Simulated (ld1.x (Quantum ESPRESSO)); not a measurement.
# A PAW potential for holmium, from input to tests

Do these settings give a usable potential? It is generated, then checked for transferability, scattering, ghosts and hardness.

Program: ld1.x (Quantum ESPRESSO) 7.5. Reference atom: PBEsol, scalar-relativistic, spherical and spin-unpolarised. All values are calculated.

## 1. Settings

The settings as typed:

* element: holmium (Ho, Z = 67)
* type: PAW
* frozen core: [Kr] 4d10
* valence charge: 21
* reference configuration: 4f11 5s2 5p6 5d0 6s2 6p0
* partial waves: 5s (bound): rcut 2.00, rcutus 2.30 bohr; 6s (bound): rcut 2.00, rcutus 2.30 bohr; 5p (bound): rcut 2.00, rcutus 2.20 bohr; 6p (bound, empty): rcut 2.00, rcutus 2.20 bohr; 5d (bound, empty): rcut 2.30, rcutus 2.50 bohr; 5d channel at 0.6 Ry: rcut 2.30, rcutus 2.50 bohr; 4f (bound): rcut 1.05, rcutus 1.40 bohr; 4f channel at 2.95 Ry: rcut 1.05, rcutus 1.40 bohr
* local potential: all-electron potential smoothed inside 2.05 bohr (lloc = -1)
* core correction: Bessel-smoothed model core, default radius (core density twice the valence density)
* augmentation charge: BG, radius 1.00 bohr

An earlier all-electron run gives the scale for the radii.

All-electron outer shells of the reference configuration (PBEsol, scalar-relativistic, ld1.x):

```json
{"shell": "4p", "level (eV)": "-302.67", "outermost node (bohr)": "0.27", "outermost maximum (bohr)": "0.51"}
{"shell": "4d", "level (eV)": "-159.03", "outermost node (bohr)": "0.25", "outermost maximum (bohr)": "0.53"}
{"shell": "5s", "level (eV)": "-50.42", "outermost node (bohr)": "0.61", "outermost maximum (bohr)": "1.13"}
{"shell": "5p", "level (eV)": "-25.90", "outermost node (bohr)": "0.66", "outermost maximum (bohr)": "1.29"}
{"shell": "6s", "level (eV)": "-3.81", "outermost node (bohr)": "1.54", "outermost maximum (bohr)": "3.43"}
{"shell": "4f", "level (eV)": "-3.19", "outermost node (bohr)": "–", "outermost maximum (bohr)": "0.53"}
{"shell": "6p", "level (eV)": "-1.13", "outermost node (bohr)": "1.90", "outermost maximum (bohr)": "4.75"}
{"shell": "5d", "level (eV)": "-1.06", "outermost node (bohr)": "0.75", "outermost maximum (bohr)": "2.11"}
```

## 2. Generation

Input file Ho.in:

```
 &input
   title='Ho', zed=67., rel=1, dft='PBESOL', iswitch=3,
   config='[Xe] 4f11 5d0 6s2 6p0',
   nld=4, rlderiv=2.70, eminld=-6.0, emaxld=5.0, deld=0.02
 /
 &inputp
   pseudotype=3, lpaw=.true., tm=.true., lloc=-1, rcloc=2.05,
   nlcc=.true., new_core_ps=.true.,
   which_augfun='BG', rmatch_augfun=1.00,
   file_pseudopw='Ho.UPF', file_wfcaegen='ae.wfc', file_wfcncgen='nc.wfc', file_beta='beta', file_chi='chi', file_wfcusgen='us.wfc'
 /
8
5S  1  0   2.00   0.00  2.00  2.30  0.0
6S  2  0   2.00   0.00  2.00  2.30  0.0
5P  2  1   6.00   0.00  2.00  2.20  0.0
6P  3  1   0.00   0.00  2.00  2.20  0.0
5D  3  2   0.00   0.00  2.30  2.50  0.0
5D  3  2   0.00   0.60  2.30  2.50  0.0
4F  4  3  11.00   0.00  1.05  1.40  0.0
4F  4  3   0.00   2.95  1.05  1.40  0.0
 &test
   configts(1)='4f11 5s2 5p6 5d0 6s2 6p0'
 /
```

On the command line:

```bash
$ ld1.x < Ho.in > Ho.out
```

The output, Ho.out (without the banner and most projector matrices):

```text
     Program LD1 v.7.5
     --------------------------- All-electron run ----------------------------

     Ho
     scalar relativistic calculation

     atomic number is 67.00
     dft =PBESOL   lsd =0 sic =0 latt =0  beta=0.20 tr2=1.0E-14
     Exchange-correlation= PBESOL
                           (   1   4  10   8   0   0   0)
     mesh =1265 r(mesh) =  99.01857 a.u. xmin = -7.00 dx = 0.01250
     1 Ry =  13.60569312 eV, c = 137.03599908

     n l     nl                  e(Ry)          e(Ha)          e(eV)
     1 0     1S 1( 2.00)     -4077.6071     -2038.8036    -55478.6712
     2 0     2S 1( 2.00)      -682.0641      -341.0320     -9279.9548
     2 1     2P 1( 6.00)      -604.2869      -302.1434     -8221.7421
     3 0     3S 1( 2.00)      -152.3181       -76.1590     -2072.3932
     3 1     3P 1( 6.00)      -128.5556       -64.2778     -1749.0882
     4 0     4S 1( 2.00)       -30.0656       -15.0328      -409.0635
     4 1     4P 1( 6.00)       -22.2458       -11.1229      -302.6697
     3 2     3D 1(10.00)       -98.4044       -49.2022     -1338.8605
     5 0     5S 1( 2.00)        -3.7056        -1.8528       -50.4178
     5 1     5P 1( 6.00)        -1.9033        -0.9517       -25.8962
     4 2     4D 1(10.00)       -11.6885        -5.8443      -159.0303
     4 3     4F 1(11.00)        -0.2342        -0.1171        -3.1868
     5 2     5D 1( 0.00)        -0.0778        -0.0389        -1.0587
     6 0     6S 1( 2.00)        -0.2797        -0.1399        -3.8059
     6 1     6P 1( 0.00)        -0.0828        -0.0414        -1.1269

     final scf error:  9.6E-15 reached in  30 iterations

     Etot =  -25224.498643 Ry,  -12612.249321 Ha, -343196.787715 eV

     Ekin =   27281.050654 Ry,   13640.525327 Ha,  371177.603276 eV
     Encl =  -61828.697018 Ry,  -30914.348509 Ha, -841222.277822 eV
     Eh   =    9855.420429 Ry,    4927.710215 Ha,  134089.825957 eV
     Exc  =    -532.272708 Ry,    -266.136354 Ha,   -7241.939126 eV

     normalization and overlap integrals

     s(1S/1S) =  1.000000  <r> =   0.0207  <r2> =    0.0006  r(max) =   0.0132
     s(2S/2S) =  1.000000  <r> =   0.0881  <r2> =    0.0092  r(max) =   0.0749
     s(2P/2P) =  1.000000  <r> =   0.0781  <r2> =    0.0074  r(max) =   0.0605
     s(3S/3S) =  1.000000  <r> =   0.2299  <r2> =    0.0604  r(max) =   0.2113
     s(3P/3P) =  1.000000  <r> =   0.2289  <r2> =    0.0607  r(max) =   0.2086
     s(4S/4S) =  1.000000  <r> =   0.5189  <r2> =    0.3040  r(max) =   0.4821
     s(4P/4P) =  1.000000  <r> =   0.5503  <r2> =    0.3446  r(max) =   0.5068
     s(3D/3D) =  1.000000  <r> =   0.2079  <r2> =    0.0507  r(max) =   0.1687
     s(5S/5S) =  1.000000  <r> =   1.2765  <r2> =    1.8369  r(max) =   1.1278
     s(5P/5P) =  1.000000  <r> =   1.5214  <r2> =    2.6431  r(max) =   1.2941
     s(4D/4D) =  1.000000  <r> =   0.5966  <r2> =    0.4134  r(max) =   0.5261
     s(4F/4F) =  1.000001  <r> =   0.8560  <r2> =    1.0308  r(max) =   0.5261
     s(5D/5D) =  1.000000  <r> =   3.5465  <r2> =   16.4025  r(max) =   2.1071
     s(6S/6S) =  1.000000  <r> =   4.0473  <r2> =   18.6789  r(max) =   3.4308
     s(6P/6P) =  1.000000  <r> =   5.8534  <r2> =   39.7455  r(max) =   4.7484

     ------------------------ End of All-electron run ------------------------

     --------------------- Generating PAW atomic setup --------------------

      Generating local potential from pseudized AE potential:
      Matching radius rcloc =   2.0500

      Local pseudo, rcloc= 2.055 Estimated cut-off energy=     5.94 Ry

      Computing core charge for nlcc:

       r > 0.71 : true rho core
      Core charge pseudized with two Bessel functions
      Integrated core pseudo-charge :  27.24
      Wfc-us  5S rcutus= 2.329  Estimated cut-off energy=    10.47 Ry
      Wfc-us  6S rcutus= 2.329  Estimated cut-off energy=    21.32 Ry
      Wfc-us  5P rcutus= 2.215  Estimated cut-off energy=    17.10 Ry
      Wfc-us  6P rcutus= 2.215  Estimated cut-off energy=    30.48 Ry
      Wfc-us  5D rcutus= 2.510  Estimated cut-off energy=    17.77 Ry
      Wfc-us  5D rcutus= 2.510  Estimated cut-off energy=    20.22 Ry
      Wfc-us  4F rcutus= 1.412  Estimated cut-off energy=    79.81 Ry
      Wfc-us  4F rcutus= 1.412  Estimated cut-off energy=    68.55 Ry

     Required augmentation: BG   radius:    1.000000
     Message from routine us2paw:
     WARNING: using Bloechl style augmentation functions is not a good idea, as analytical overlap are not implemented in pwscf: use BESSEL or GAUSS instead.
     Message from routine us2paw:
     WARNING: using Bloechl style augmentation functions is not a good idea, as analytical overlap are not implemented in pwscf: use BESSEL or GAUSS instead.
     Message from routine us2paw:
     WARNING: using Bloechl style augmentation functions is not a good idea, as analytical overlap are not implemented in pwscf: use BESSEL or GAUSS instead.
     Message from routine us2paw:
     WARNING: using Bloechl style augmentation functions is not a good idea, as analytical overlap are not implemented in pwscf: use BESSEL or GAUSS instead.
     [... 1 repeated line left out ...]
     WARNING: using Bloechl style augmentation functions is not a good idea, as analytical overlap are not implemented in pwscf: use BESSEL or GAUSS instead.
     [... 1 repeated line left out ...]
     WARNING: using Bloechl style augmentation functions is not a good idea, as analytical overlap are not implemented in pwscf: use BESSEL or GAUSS instead.
     [... 1 repeated line left out ...]
     WARNING: using Bloechl style augmentation functions is not a good idea, as analytical overlap are not implemented in pwscf: use BESSEL or GAUSS instead.
     [... 1 repeated line left out ...]
     WARNING: using Bloechl style augmentation functions is not a good idea, as analytical overlap are not implemented in pwscf: use BESSEL or GAUSS instead.
     [... 1 repeated line left out ...]
     WARNING: using Bloechl style augmentation functions is not a good idea, as analytical overlap are not implemented in pwscf: use BESSEL or GAUSS instead.
     [... 1 repeated line left out ...]
     WARNING: using Bloechl style augmentation functions is not a good idea, as analytical overlap are not implemented in pwscf: use BESSEL or GAUSS instead.
     [... 1 repeated line left out ...]
     WARNING: using Bloechl style augmentation functions is not a good idea, as analytical overlap are not implemented in pwscf: use BESSEL or GAUSS instead.
     [... 1 repeated line left out ...]
     WARNING: using Bloechl style augmentation functions is not a good idea, as analytical overlap are not implemented in pwscf: use BESSEL or GAUSS instead.
     [... 1 repeated line left out ...]
     WARNING: using Bloechl style augmentation functions is not a good idea, as analytical overlap are not implemented in pwscf: use BESSEL or GAUSS instead.
     [... 1 repeated line left out ...]
     WARNING: using Bloechl style augmentation functions is not a good idea, as analytical overlap are not implemented in pwscf: use BESSEL or GAUSS instead.
     [... 1 repeated line left out ...]
     WARNING: using Bloechl style augmentation functions is not a good idea, as analytical overlap are not implemented in pwscf: use BESSEL or GAUSS instead.
     [... 1 repeated line left out ...]
     WARNING: using Bloechl style augmentation functions is not a good idea, as analytical overlap are not implemented in pwscf: use BESSEL or GAUSS instead.
     [... 1 repeated line left out ...]
     WARNING: using Bloechl style augmentation functions is not a good idea, as analytical overlap are not implemented in pwscf: use BESSEL or GAUSS instead.
     [... 1 repeated line left out ...]
     WARNING: using Bloechl style augmentation functions is not a good idea, as analytical overlap are not implemented in pwscf: use BESSEL or GAUSS instead.
     [... 1 repeated line left out ...]
     WARNING: using Bloechl style augmentation functions is not a good idea, as analytical overlap are not implemented in pwscf: use BESSEL or GAUSS instead.
     [... 1 repeated line left out ...]
     WARNING: using Bloechl style augmentation functions is not a good idea, as analytical overlap are not implemented in pwscf: use BESSEL or GAUSS instead.
     [... 1 repeated line left out ...]
     WARNING: using Bloechl style augmentation functions is not a good idea, as analytical overlap are not implemented in pwscf: use BESSEL or GAUSS instead.
     [... 1 repeated line left out ...]
     WARNING: using Bloechl style augmentation functions is not a good idea, as analytical overlap are not implemented in pwscf: use BESSEL or GAUSS instead.
     [... 1 repeated line left out ...]
     WARNING: using Bloechl style augmentation functions is not a good idea, as analytical overlap are not implemented in pwscf: use BESSEL or GAUSS instead.
     [... 1 repeated line left out ...]
     WARNING: using Bloechl style augmentation functions is not a good idea, as analytical overlap are not implemented in pwscf: use BESSEL or GAUSS instead.
     [... 1 repeated line left out ...]
     WARNING: using Bloechl style augmentation functions is not a good idea, as analytical overlap are not implemented in pwscf: use BESSEL or GAUSS instead.
     [... 1 repeated line left out ...]
     WARNING: using Bloechl style augmentation functions is not a good idea, as analytical overlap are not implemented in pwscf: use BESSEL or GAUSS instead.
     [... 1 repeated line left out ...]
     WARNING: using Bloechl style augmentation functions is not a good idea, as analytical overlap are not implemented in pwscf: use BESSEL or GAUSS instead.
     [... 1 repeated line left out ...]
     WARNING: using Bloechl style augmentation functions is not a good idea, as analytical overlap are not implemented in pwscf: use BESSEL or GAUSS instead.
     [... 1 repeated line left out ...]
     WARNING: using Bloechl style augmentation functions is not a good idea, as analytical overlap are not implemented in pwscf: use BESSEL or GAUSS instead.
     [... 1 repeated line left out ...]
     WARNING: using Bloechl style augmentation functions is not a good idea, as analytical overlap are not implemented in pwscf: use BESSEL or GAUSS instead.
     Gaussians generated with zeta:    33.785156

     Estimated PAW energy = -821.432893 Ryd

     The PAW screened D coefficients
     2.27538     2.58819     0.00000     0.00000     0.00000     0.00000
     0.00000     0.00000
     2.58819     1.50889     0.00000     0.00000     0.00000     0.00000
     0.00000     0.00000
     0.00000     0.00000     0.23344     0.24759     0.00000     0.00000
     0.00000     0.00000
     0.00000     0.00000     0.24759     0.05853     0.00000     0.00000
     0.00000     0.00000
     0.00000     0.00000     0.00000     0.00000     0.00417     0.01137
     0.00000     0.00000
     0.00000     0.00000     0.00000     0.00000     0.01137     0.02404
     0.00000     0.00000
     0.00000     0.00000     0.00000     0.00000     0.00000     0.00000
    -2.93823     0.07125
     0.00000     0.00000     0.00000     0.00000     0.00000     0.00000
     0.07125     0.63861

     The PAW descreened D coefficients (US)
    -4.36960   -13.17126     0.00000     0.00000     0.00000     0.00000
     0.00000     0.00000
   -13.17126   -10.38752     0.00000     0.00000     0.00000     0.00000
     0.00000     0.00000
     0.00000     0.00000     0.04977    -2.83285     0.00000     0.00000
     0.00000     0.00000
     0.00000     0.00000    -2.83285    -1.49858     0.00000     0.00000
     0.00000     0.00000
     0.00000     0.00000     0.00000     0.00000     1.00029     1.23516
     0.00000     0.00000
     0.00000     0.00000     0.00000     0.00000     1.23516     1.45255
     0.00000     0.00000
     0.00000     0.00000     0.00000     0.00000     0.00000     0.00000
    23.12308    15.40436
     0.00000     0.00000     0.00000     0.00000     0.00000     0.00000
    15.40436     8.85235

     ------------------- End of pseudopotential generation -------------------

     [... the all-electron block is printed once more ...]


     Computing logarithmic derivative in   2.68875
     Computing logarithmic derivative in   2.68875
     Computing the partial wave expansion
     R is outside the sphere for l=    0 j= 0.00
     R is outside the sphere for l=    0 j= 0.00
     R is outside the sphere for l=    1 j= 0.00
     R is outside the sphere for l=    1 j= 0.00
     R is outside the sphere for l=    2 j= 0.00
     R is outside the sphere for l=    2 j= 0.00
     R is outside the sphere for l=    3 j= 0.00
     R is outside the sphere for l=    3 j= 0.00

     ---------------------- Testing the pseudopotential ----------------------

     Ho
     scalar relativistic calculation

     atomic number is 67.00   valence charge is 21.00
     dft = SLA  PW   PSX  PSC   lsd =0 sic =0 latt =0  beta=0.20 tr2=1.0E-14
     mesh =1265 r(mesh) =  99.01857 xmin = -7.00 dx = 0.01250

     n l     nl             e AE (Ry)        e PS (Ry)    De AE-PS (Ry)
     4 3     4F   1(11.00)       -0.23422       -0.23447        0.00024
     1 0     5S   1( 2.00)       -3.70564       -3.70580        0.00016
     2 1     5P   1( 6.00)       -1.90334       -1.90349        0.00015
     3 2     5D   1( 0.00)       -0.07781       -0.07789        0.00008
     2 0     6S   1( 2.00)       -0.27972       -0.27977        0.00004
     3 1     6P   1( 0.00)       -0.08283       -0.08287        0.00004

     eps = 3.8E-15  iter = 18

     Etot =  -25224.498643 Ry,  -12612.249321 Ha, -343196.787715 eV
     Etotps =  -821.432905 Ry,    -410.716453 Ha,  -11176.164032 eV

     Ekin =     637.118230 Ry,     318.559115 Ha,    8668.435115 eV
     Encl =   -1252.755772 Ry,    -626.377886 Ha,  -17044.610595 eV
     Ehrt =     326.476957 Ry,     163.238479 Ha,    4441.945295 eV
     Ecxc =    -532.272320 Ry,    -266.136160 Ha,   -7241.933847 eV
     (Ecc =    -108.956509 Ry,     -54.478255 Ha,   -1482.428832 eV)

     ---------------------- End of pseudopotential test ----------------------
```

Run time: 2.1 s. Hardware: 1 thread of Neoverse-V1, shared host. This counts the later configuration tests of the new file too.

Partial waves on a coarse radial grid (AE all-electron, PS pseudo):

```csv
r (bohr),4f AE,4f PS
0.125,0.1677,0.0010
0.250,0.6462,0.0150
0.375,0.9864,0.0658
0.500,1.0984,0.1702
0.625,1.0684,0.3203
0.750,0.9773,0.4806
0.875,0.8687,0.6047
1.000,0.7621,0.6591
1.125,0.6651,0.6413
1.250,0.5796,0.5782
1.375,0.5055,0.5055
1.500,0.4416,0.4416
1.625,0.3867,0.3867
1.750,0.3396,0.3396
1.875,0.2992,0.2992
2.000,0.2643,0.2643
2.125,0.2342,0.2342
2.250,0.2082,0.2082
2.375,0.1857,0.1857
2.500,0.1661,0.1661
2.625,0.1490,0.1490
2.750,0.1341,0.1341
2.875,0.1210,0.1210
3.000,0.1096,0.1096
3.125,0.0994,0.0994
3.250,0.0905,0.0905
```

[end of part 1 of 2]
